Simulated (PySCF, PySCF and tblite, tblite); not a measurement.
**C₆H₁₁Cl: conformers and averaged spectra**

Which conformers does C₆H₁₁Cl (`ClC1CCCCC1`) populate, and what do their averaged NMR parameters look like?

Programs: PySCF 2.14.0 with density-fitted response routines of our own, and tblite 0.8.0. All values are computed, except where a source is named. Atoms count from 0 throughout.

### Step 1. The molecule as given

18 atoms, charge 0, multiplicity 1; geometry from: MMFF94s geometry.

Bonds of the start (Å): C1–C2 1.53, C1–C6 1.53, C1–H7 1.11, C2–C3 1.51, C2–H8 1.10, C2–H9 1.10, C3–C4 1.53, C3–H10 1.10, C3–H11 1.08, C4–C5 1.53, C4–H12 1.09, C4–H13 1.10, C5–C6 1.52, C5–H14 1.09, C5–H15 1.11, C6–H16 1.09, C6–H17 1.10, Cl0–C1 1.77.

### Step 2. GFN2-xTB relaxation, conformer 1

Job settings and geometry (Å):

```
{"job": {"xc": "GFN2-xTB", "basis": "xTB", "kind": "relax"}, "charge": 0, "multiplicity": 1}
Cl    -2.982200     0.804900    -0.367900
C     -1.394900     0.303200     0.230900
C     -0.359100     1.408800     0.013100
C      1.027300     0.989900     0.447300
C      1.454800    -0.323300    -0.204900
C      0.425700    -1.431500     0.005100
C     -0.965600    -1.000600    -0.442600
H     -1.500700     0.132500     1.321200
H     -0.331000     1.679100    -1.052700
H     -0.665200     2.314100     0.563500
H      1.036500     0.853100     1.543700
H      1.746300     1.768900     0.220800
H      1.580300    -0.152400    -1.278600
H      2.433300    -0.636300     0.178700
H      0.731900    -2.319800    -0.540300
H      0.404400    -1.698900     1.083200
H     -0.969200    -0.877200    -1.526500
H     -1.681500    -1.808200    -0.205600
```

The run is started by

```
OMP_NUM_THREADS=1 python ens_run.py task.json out
```

This one command runs the whole study; its stages follow in the order run.

What it wrote:

```text
step      E/eV     max force
  0    -626.74115    1.048
  1    -626.77765    0.374
  2    -626.78159    0.169
  3    -626.78537    0.132
  4    -626.78684    0.131
  5    -626.78883    0.105
  6    -626.79001    0.067
  7    -626.79111    0.083
  8    -626.79217    0.119
  9    -626.79336    0.111
 10    -626.79440    0.082
 11    -626.79531    0.077
 12    -626.79619    0.097
 13    -626.79711    0.112
 14    -626.79792    0.088
 15    -626.79845    0.047
 16    -626.79875    0.044
 17    -626.79899    0.046
 18    -626.79921    0.043
 19    -626.79935    0.025
 20    -626.79935    0.025
 21    -626.79940    0.022
 22    -626.79947    0.019
 23    -626.79949    0.016
 24    -626.79955    0.021
 25    -626.79958    0.021
 26    -626.79962    0.016
 27    -626.79965    0.012
 28    -626.79967    0.010
 29    -626.79969    0.009
 30    -626.79970    0.007
 31    -626.79970    0.005
 32    -626.79971    0.005
 33    -626.79971    0.004
 34    -626.79971    0.003
```

The energy fell by 0.059 eV, and the atoms moved 0.05 Å (root mean square).

GFN2-xTB relaxation, conformer 2:

Job settings and geometry (Å):

```
{"job": {"xc": "GFN2-xTB", "basis": "xTB", "kind": "relax"}, "charge": 0, "multiplicity": 1}
Cl     1.816200     0.447600    -1.843700
C      1.397400     0.480300    -0.106300
C      1.080600    -0.940000     0.396600
C     -0.274000    -1.441500    -0.131500
C     -1.403700    -0.469600     0.185400
C     -1.101100     0.930600    -0.351000
C      0.248600     1.449000     0.163900
H      2.309100     0.839900     0.416500
H      1.871200    -1.641000     0.113400
H      1.037400    -0.928300     1.495100
H     -0.499800    -2.418500     0.338900
H     -0.222200    -1.627600    -1.202100
H     -2.341000    -0.831100    -0.255700
H     -1.558800    -0.421400     1.259500
H     -1.100900     0.927600    -1.442700
H     -1.894800     1.620600    -0.029400
H      0.462100     2.430600    -0.269400
H      0.165100     1.599100     1.250900
```

What it wrote:

```text
step      E/eV     max force
  0    -626.71785    0.760
  1    -626.73695    0.359
  2    -626.74425    0.239
  3    -626.75119    0.229
  4    -626.75493    0.224
  5    -626.75821    0.151
  6    -626.76033    0.160
  7    -626.76226    0.163
  8    -626.76429    0.152
  9    -626.76639    0.126
 10    -626.76845    0.109
 11    -626.77059    0.167
 12    -626.77281    0.173
 13    -626.77478    0.124
 14    -626.77601    0.069
 15    -626.77658    0.062
 16    -626.77690    0.065
 17    -626.77716    0.045
 18    -626.77735    0.032
 19    -626.77735    0.032
 20    -626.77743    0.027
 21    -626.77758    0.022
 22    -626.77762    0.021
 23    -626.77780    0.025
 24    -626.77792    0.024
 25    -626.77803    0.023
 26    -626.77810    0.021
 27    -626.77814    0.015
 28    -626.77817    0.010
 29    -626.77818    0.008
 30    -626.77819    0.007
 31    -626.77820    0.006
 32    -626.77821    0.006
 33    -626.77821    0.005
 34    -626.77822    0.006
 35    -626.77822    0.005
 36    -626.77823    0.004
 37    -626.77823    0.006
 38    -626.77824    0.006
 39    -626.77824    0.005
 40    -626.77824    0.003
```

The energy fell by 0.060 eV, and the atoms moved 0.06 Å (root mean square).

### Step 3. DFT optimisation, start 1: PBE0-D3(BJ)/def2-SVP

Job settings and geometry (Å):

```
{"job": {"kind": "geom", "xc": "PBE0", "basis": "def2-SVP", "d3": "d3bj", "grid": 1, "maxiter": 40}, "charge": 0, "multiplicity": 1}
Cl    -2.984178     0.799964    -0.327095
C     -1.363322     0.291028     0.252126
C     -0.360032     1.404253    -0.006134
C      1.024976     0.970199     0.471973
C      1.452305    -0.317900    -0.225266
C      0.431941    -1.423603     0.028050
C     -0.954016    -0.993751    -0.450938
H     -1.475099     0.119460     1.326459
H     -0.329329     1.618549    -1.076479
H     -0.671155     2.313368     0.511474
H      1.002143     0.808551     1.552159
H      1.745248     1.763975     0.266932
H      1.533097    -0.138764    -1.299589
H      2.433920    -0.628434     0.137477
H      0.729673    -2.335061    -0.492970
H      0.393839    -1.645309     1.097040
H     -0.933807    -0.821824    -1.529111
H     -1.684961    -1.778385    -0.247763
```

What it wrote:

```text
step      E/eV     max force
  0    -18905.07639   0.7070
  1    -18905.11587   0.1514
  2    -18905.11699   0.0071
```

Run time: 29 s. Hardware: 1 thread of Arm Neoverse V2, shared host; peak memory 0.64 GiB.

Gain 0.041 eV; displacement 0.03 Å root mean square.

### Step 4. DFT optimisation, start 2: PBE0-D3(BJ)/def2-SVP

Job settings and geometry (Å):

```
{"job": {"kind": "geom", "xc": "PBE0", "basis": "def2-SVP", "d3": "d3bj", "grid": 1, "maxiter": 40}, "charge": 0, "multiplicity": 1}
Cl     1.709250     0.418274    -1.848183
C      1.377311     0.468467    -0.083964
C      1.056874    -0.933746     0.415570
C     -0.272718    -1.434906    -0.141452
C     -1.397148    -0.463276     0.202853
C     -1.086361     0.919335    -0.361739
C      0.237165     1.438984     0.192933
H      2.305887     0.831389     0.366268
H      1.862157    -1.616741     0.138876
H      1.006400    -0.894722     1.507065
H     -0.488943    -2.423488     0.267681
H     -0.194312    -1.528502    -1.225930
H     -2.340486    -0.827849    -0.207627
H     -1.505316    -0.399102     1.288589
H     -1.020781     0.859816    -1.449460
H     -1.885721     1.618626    -0.109853
H      0.469572     2.413724    -0.239994
H      0.158411     1.560034     1.276711
```

What it wrote:

```text
step      E/eV     max force
  0    -18905.10037   0.6818
  1    -18905.13951   0.1583
  2    -18905.14066   0.0082
```

It took 29 s on 1 thread of Arm Neoverse V2, shared host; peak memory 0.65 GiB.

Gain 0.040 eV; displacement 0.03 Å root mean square.

### Step 5. Shieldings, conformer 1: PBE0/pcSseg-1

Job settings and geometry (Å):

```
{"job": {"xc": "PBE0", "basis": "pcSseg-1", "kind": "nmr", "pop": true}, "charge": 0, "multiplicity": 1}
Cl    -2.999213     0.805054    -0.334266
C     -1.369271     0.295093     0.238585
C     -0.361690     1.407548     0.003932
C      1.030147     0.976710     0.461041
C      1.461525    -0.323102    -0.210007
C      0.434463    -1.427793     0.014957
C     -0.957797    -0.998927    -0.442590
H     -1.487037     0.123471     1.320543
H     -0.349298     1.641965    -1.074643
H     -0.687215     2.321042     0.524776
H      1.027500     0.838028     1.557396
H      1.754504     1.780620     0.254221
H      1.575971    -0.149992    -1.295259
H      2.450404    -0.636901     0.161149
H      0.731524    -2.348915    -0.511316
H      0.402721    -1.682948     1.089718
H     -0.962457    -0.832796    -1.533834
H     -1.703539    -1.781840    -0.236058
```

What it wrote:

```text
coarse grid: 14960 points
cycle   1  E = -694.9103020603  dE =  6.796e-01  |g| = 3.759e-01  |ddm| = 3.660e+00
cycle   2  E = -694.9069030320  dE =  3.399e-03  |g| = 4.177e-01  |ddm| = 7.367e-01
cycle   3  E = -694.9497623982  dE = -4.286e-02  |g| = 4.220e-02  |ddm| = 3.685e-01
cycle   4  E = -694.9501410094  dE = -3.786e-04  |g| = 1.633e-02  |ddm| = 7.014e-02
cycle   5  E = -694.9501966396  dE = -5.563e-05  |g| = 3.624e-03  |ddm| = 2.137e-02
cycle   6  E = -694.9501988623  dE = -2.223e-06  |g| = 1.493e-03  |ddm| = 4.566e-03
final grid: 138088 points
cycle   7  E = -694.9930907846  dE = -4.705e-05  |g| = 7.783e-03  |ddm| = 2.777e-02
cycle   8  E = -694.9930831423  dE =  7.642e-06  |g| = 9.420e-03  |ddm| = 1.447e-02
cycle   9  E = -694.9931052651  dE = -2.212e-05  |g| = 1.060e-03  |ddm| = 8.663e-03
cycle  10  E = -694.9931054822  dE = -2.171e-07  |g| = 2.728e-04  |ddm| = 1.499e-03
cycle  11  E = -694.9931054993  dE = -1.707e-08  |g| = 6.477e-05  |ddm| = 3.006e-04
cycle  12  E = -694.9931055002  dE = -9.456e-10  |g| = 1.797e-05  |ddm| = 7.662e-05
converged SCF energy = -694.9931055002

GIAO shielding tensors (ppm)
atom      isotropic    diamagn.    paramagn.     s11        s22        s33       span
  0 Cl     754.647    1145.831    -391.184    542.564    652.603   1068.773    526.210
  1 C      120.551     244.032    -123.481     89.426    116.052    156.175     66.749
  2 C      144.756     246.222    -101.466    132.646    140.681    160.942     28.296
  3 C      155.701     246.175     -90.474    150.878    154.349    161.876     10.997
  4 C      157.358     246.177     -88.818    153.231    157.162    161.681      8.450
  5 C      155.701     246.175     -90.474    150.876    154.351    161.877     11.001
  6 C      144.755     246.222    -101.467    132.635    140.705    160.925     28.290
  7 H       27.892      29.685      -1.792     23.086     29.297     31.294      8.208
  8 H       29.978      29.787       0.192     26.235     29.788     33.911      7.676
  9 H       29.311      29.261       0.051     24.168     29.049     34.717     10.550
 10 H       30.096      30.061       0.035     26.161     28.261     35.865      9.705
 11 H       29.621      28.935       0.686     24.483     27.483     36.898     12.415
 12 H       30.234      29.893       0.340     26.741     27.917     36.043      9.301
 13 H       29.820      28.966       0.854     25.039     27.403     37.017     11.978
 14 H       29.622      28.936       0.686     24.484     27.483     36.899     12.415
 15 H       30.096      30.063       0.034     26.164     28.261     35.864      9.700
 16 H       29.978      29.786       0.193     26.234     29.789     33.912      7.679
 17 H       29.311      29.260       0.050     24.165     29.051     34.716     10.551
```

It took 21 s on 1 thread of Arm Neoverse V2, shared host; peak memory 0.93 GiB.

This run: HOMO -8.17 eV, LUMO 0.77 eV; dipole 2.48 D.

### Step 6. Single-point energy, conformer 1: PBE0/def2-TZVP

Changed since step 5:

```diff
@@ -1,2 +1,2 @@
-{"job": {"xc": "PBE0", "basis": "pcSseg-1", "kind": "nmr", "pop": true}, "charge": 0, "multiplicity": 1}
+{"job": {"xc": "PBE0", "basis": "def2-TZVP", "kind": "sp"}, "charge": 0, "multiplicity": 1}
 Cl    -2.999213     0.805054    -0.334266
```

What it wrote:

```text
coarse grid: 14960 points
cycle   1  E = -695.1080226469  dE =  6.665e-01  |g| = 3.982e-01  |ddm| = 2.969e+00
cycle   2  E = -695.1019573089  dE =  6.065e-03  |g| = 4.471e-01  |ddm| = 9.903e-01
cycle   3  E = -695.1506816194  dE = -4.872e-02  |g| = 5.063e-02  |ddm| = 4.689e-01
cycle   4  E = -695.1512050803  dE = -5.235e-04  |g| = 2.368e-02  |ddm| = 1.170e-01
cycle   5  E = -695.1513221436  dE = -1.171e-04  |g| = 5.868e-03  |ddm| = 3.732e-02
cycle   6  E = -695.1513282063  dE = -6.063e-06  |g| = 2.542e-03  |ddm| = 7.250e-03
final grid: 138088 points
cycle   7  E = -695.1382987568  dE = -9.174e-05  |g| = 7.573e-03  |ddm| = 8.254e-02
cycle   8  E = -695.1382941355  dE =  4.621e-06  |g| = 8.550e-03  |ddm| = 1.537e-02
cycle   9  E = -695.1383117113  dE = -1.758e-05  |g| = 1.026e-03  |ddm| = 7.428e-03
cycle  10  E = -695.1383119361  dE = -2.247e-07  |g| = 2.437e-04  |ddm| = 1.595e-03
cycle  11  E = -695.1383119467  dE = -1.063e-08  |g| = 1.110e-04  |ddm| = 4.229e-04
cycle  12  E = -695.1383119496  dE = -2.888e-09  |g| = 2.234e-05  |ddm| = 1.005e-04
cycle  13  E = -695.1383119497  dE = -1.196e-10  |g| = 2.885e-06  |ddm| = 2.587e-05
converged SCF energy = -695.1383119497
```

Wall time 22 s (1 thread of Arm Neoverse V2, shared host); peak memory 1 GiB.

Key values: HOMO -8.10 eV, LUMO 0.66 eV; dipole 2.42 D.

### Step 7. Shieldings, conformer 2: PBE0/pcSseg-1

Job settings and geometry (Å):

```
{"job": {"xc": "PBE0", "basis": "pcSseg-1", "kind": "nmr", "pop": false}, "charge": 0, "multiplicity": 1}
Cl     1.733868     0.424914    -1.867316
C      1.380118     0.469342    -0.087522
C      1.061095    -0.934303     0.405484
C     -0.273699    -1.444956    -0.124659
C     -1.405478    -0.468087     0.180823
C     -1.094153     0.929273    -0.347348
C      0.240260     1.440218     0.183298
H      2.313189     0.834249     0.363558
H      1.882925    -1.617123     0.140919
H      1.027882    -0.886803     1.509689
H     -0.490551    -2.436514     0.303450
H     -0.191285    -1.583117    -1.215918
H     -2.352537    -0.835506    -0.246141
H     -1.557652    -0.417913     1.275111
H     -1.050379     0.905143    -1.449295
H     -1.897194     1.633901    -0.078750
H      0.485143     2.427572    -0.237223
H      0.179689     1.566028     1.280185
```

What it wrote:

```text
coarse grid: 14960 points
cycle   1  E = -694.9071938885  dE =  6.769e-01  |g| = 3.895e-01  |ddm| = 3.639e+00
cycle   2  E = -694.8998268577  dE =  7.367e-03  |g| = 4.484e-01  |ddm| = 8.023e-01
cycle   3  E = -694.9499467689  dE = -5.012e-02  |g| = 3.945e-02  |ddm| = 4.177e-01
cycle   4  E = -694.9502712218  dE = -3.245e-04  |g| = 1.331e-02  |ddm| = 5.918e-02
cycle   5  E = -694.9503093881  dE = -3.817e-05  |g| = 3.435e-03  |ddm| = 1.823e-02
cycle   6  E = -694.9503118043  dE = -2.416e-06  |g| = 7.310e-04  |ddm| = 4.041e-03
final grid: 138088 points
cycle   7  E = -694.9927498026  dE = -4.547e-05  |g| = 8.826e-03  |ddm| = 2.855e-02
cycle   8  E = -694.9927364586  dE =  1.334e-05  |g| = 1.138e-02  |ddm| = 1.744e-02
cycle   9  E = -694.9927688430  dE = -3.238e-05  |g| = 1.087e-03  |ddm| = 1.059e-02
cycle  10  E = -694.9927690622  dE = -2.192e-07  |g| = 2.902e-04  |ddm| = 1.461e-03
cycle  11  E = -694.9927690821  dE = -1.997e-08  |g| = 6.070e-05  |ddm| = 3.062e-04
cycle  12  E = -694.9927690830  dE = -8.388e-10  |g| = 1.614e-05  |ddm| = 7.345e-05
converged SCF energy = -694.9927690830

GIAO shielding tensors (ppm)
atom      isotropic    diamagn.    paramagn.     s11        s22        s33       span
  0 Cl     804.651    1147.107    -342.456    557.292    793.954   1062.708    505.416
  1 C      119.812     246.062    -126.250     85.939    113.422    160.075     74.137
  2 C      148.043     246.119     -98.077    136.702    146.568    160.859     24.157
  3 C      162.676     245.250     -82.574    155.137    161.476    171.416     16.279
  4 C      156.344     245.557     -89.213    152.715    157.007    159.309      6.594
  5 C      162.678     245.254     -82.576    155.127    161.489    171.419     16.292
  6 C      148.034     246.124     -98.090    136.712    146.546    160.845     24.133
  7 H       27.136      29.820      -2.683     22.290     26.110     33.010     10.720
  8 H       29.458      29.174       0.284     24.961     27.756     35.656     10.695
  9 H       29.805      29.976      -0.171     26.099     27.369     35.948      9.849
 10 H       29.996      28.742       1.254     24.782     27.600     37.605     12.822
 11 H       29.337      29.089       0.248     25.380     28.944     33.687      8.307
 12 H       29.671      28.653       1.018     24.945     27.307     36.761     11.817
 13 H       30.194      29.755       0.439     26.149     28.190     36.244     10.095
 14 H       29.336      29.089       0.247     25.377     28.949     33.682      8.305
 15 H       29.996      28.741       1.254     24.782     27.599     37.605     12.823
 16 H       29.457      29.174       0.284     24.960     27.755     35.657     10.696
 17 H       29.805      29.977      -0.171     26.101     27.369     35.947      9.845
```

It took 19 s on 1 thread of Arm Neoverse V2, shared host; peak memory 0.92 GiB.

Key values: HOMO -8.13 eV, LUMO 0.99 eV; dipole 2.19 D.

### Step 8. Single-point energy, conformer 2: PBE0/def2-TZVP

Changed since step 7:

```diff
@@ -1,2 +1,2 @@
-{"job": {"xc": "PBE0", "basis": "pcSseg-1", "kind": "nmr", "pop": false}, "charge": 0, "multiplicity": 1}
+{"job": {"xc": "PBE0", "basis": "def2-TZVP", "kind": "sp"}, "charge": 0, "multiplicity": 1}
 Cl     1.733868     0.424914    -1.867316
```

What it wrote:

```text
coarse grid: 14960 points
cycle   1  E = -695.1035583620  dE =  6.647e-01  |g| = 4.131e-01  |ddm| = 3.039e+00
cycle   2  E = -695.0919656250  dE =  1.159e-02  |g| = 4.838e-01  |ddm| = 9.281e-01
cycle   3  E = -695.1498960165  dE = -5.793e-02  |g| = 4.746e-02  |ddm| = 5.006e-01
cycle   4  E = -695.1503480286  dE = -4.520e-04  |g| = 1.977e-02  |ddm| = 8.561e-02
cycle   5  E = -695.1504294390  dE = -8.141e-05  |g| = 5.790e-03  |ddm| = 2.705e-02
cycle   6  E = -695.1504357652  dE = -6.326e-06  |g| = 2.245e-03  |ddm| = 6.468e-03
final grid: 138088 points
cycle   7  E = -695.1371570349  dE = -9.405e-05  |g| = 7.658e-03  |ddm| = 8.020e-02
cycle   8  E = -695.1371516468  dE =  5.388e-06  |g| = 8.800e-03  |ddm| = 1.482e-02
cycle   9  E = -695.1371703118  dE = -1.867e-05  |g| = 1.030e-03  |ddm| = 8.302e-03
cycle  10  E = -695.1371705331  dE = -2.213e-07  |g| = 2.550e-04  |ddm| = 1.443e-03
cycle  11  E = -695.1371705448  dE = -1.172e-08  |g| = 1.192e-04  |ddm| = 3.238e-04
cycle  12  E = -695.1371705482  dE = -3.450e-09  |g| = 1.886e-05  |ddm| = 1.076e-04
cycle  13  E = -695.1371705483  dE = -9.004e-11  |g| = 2.681e-06  |ddm| = 2.241e-05
converged SCF energy = -695.1371705483
```

Wall time 22 s (1 thread of Arm Neoverse V2, shared host); peak memory 1 GiB.

In short: HOMO -8.06 eV, LUMO 0.92 eV; dipole 2.10 D.

(Continued in part 2 of 4.)
